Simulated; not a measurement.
# IrSe: the cost of one run

Program: an electronic-structure code. Level of theory: DFT PBEsol, scalar-relativistic, plane waves, PAW. These are calculated values, not measurements.

1 further run of the same task is left out (set aside as unsound or not needed).

**1. The starting structure**

The structure is hexagonal, space group P-6m2 (No. 187). The conventional cell has a = 3.529 Å, b = 3.529 Å, c = 3.600 Å, α = 90.00°, β = 90.00°, γ = 120.00°. Zr (site symmetry -6m2) has 6 Se at 2.72 Å as nearest neighbours. Se (site symmetry -6m2) has 6 Zr at 2.72 Å as nearest neighbours.

As a file:

```
CELL_PARAMETERS angstrom
3.52893 0.00000 0.00000
-1.76446 3.05614 0.00000
0.00000 0.00000 3.60041
ATOMIC_POSITIONS crystal
Zr 0.33333 0.66667 0.00000
Se 0.66667 0.33333 0.50000
```

It goes back to an entry of the Materials Project, which need not be the stable form.

It is the result of an earlier relaxation at this level (volume 19.42 Å³/atom; gap on the mesh: none (metal)).

**2. The substitution Zr → Ir**

The start of IrSe: fractional positions of relaxed ZrSe, cell scaled by 0.920, a guess from tabulated radii. Atoms that may carry a moment start with parallel spins.

**3. A first look at the start (IrSe)**

input.yaml

```yaml
crystal:
  lattice:
    - [3.2478474145, 0.0, 0.0]
    - [-1.6239237073, 2.8127183686, 0.0]
    - [0.0, 0.0, 3.3136408655]
  atoms:
    - { symbol: Ir, position: [0.3333333333, 0.6666666667, 0.0], spin: 1.0 }
    - { symbol: Se, position: [0.6666666667, 0.3333333333, 0.5] }
basis:
  ecutwfc: 420
kpoints:
  mp_grid: { grid: [6, 6, 6] }
hamiltonian:
  xc: pbesol
scf:
  occupations: { method: gaussian, width: 0.1 }
  lower_state_search: "off"
output:
  forces: true
  stress: true
  eigenvalues: true
  populations: true
magnetization:
  spin_polarized: true
```

Command:

```console
> dft run input.yaml --threads 1 --pin off --max-ram 1331MiB --backend cpu --events-out ev --progress --plain --runs-dir out
```

**Question.** How long does this run take on 1 thread of an Arm CPU, shared host, and how much memory does it need?

About 12 s, with a peak of 0.34 GiB.
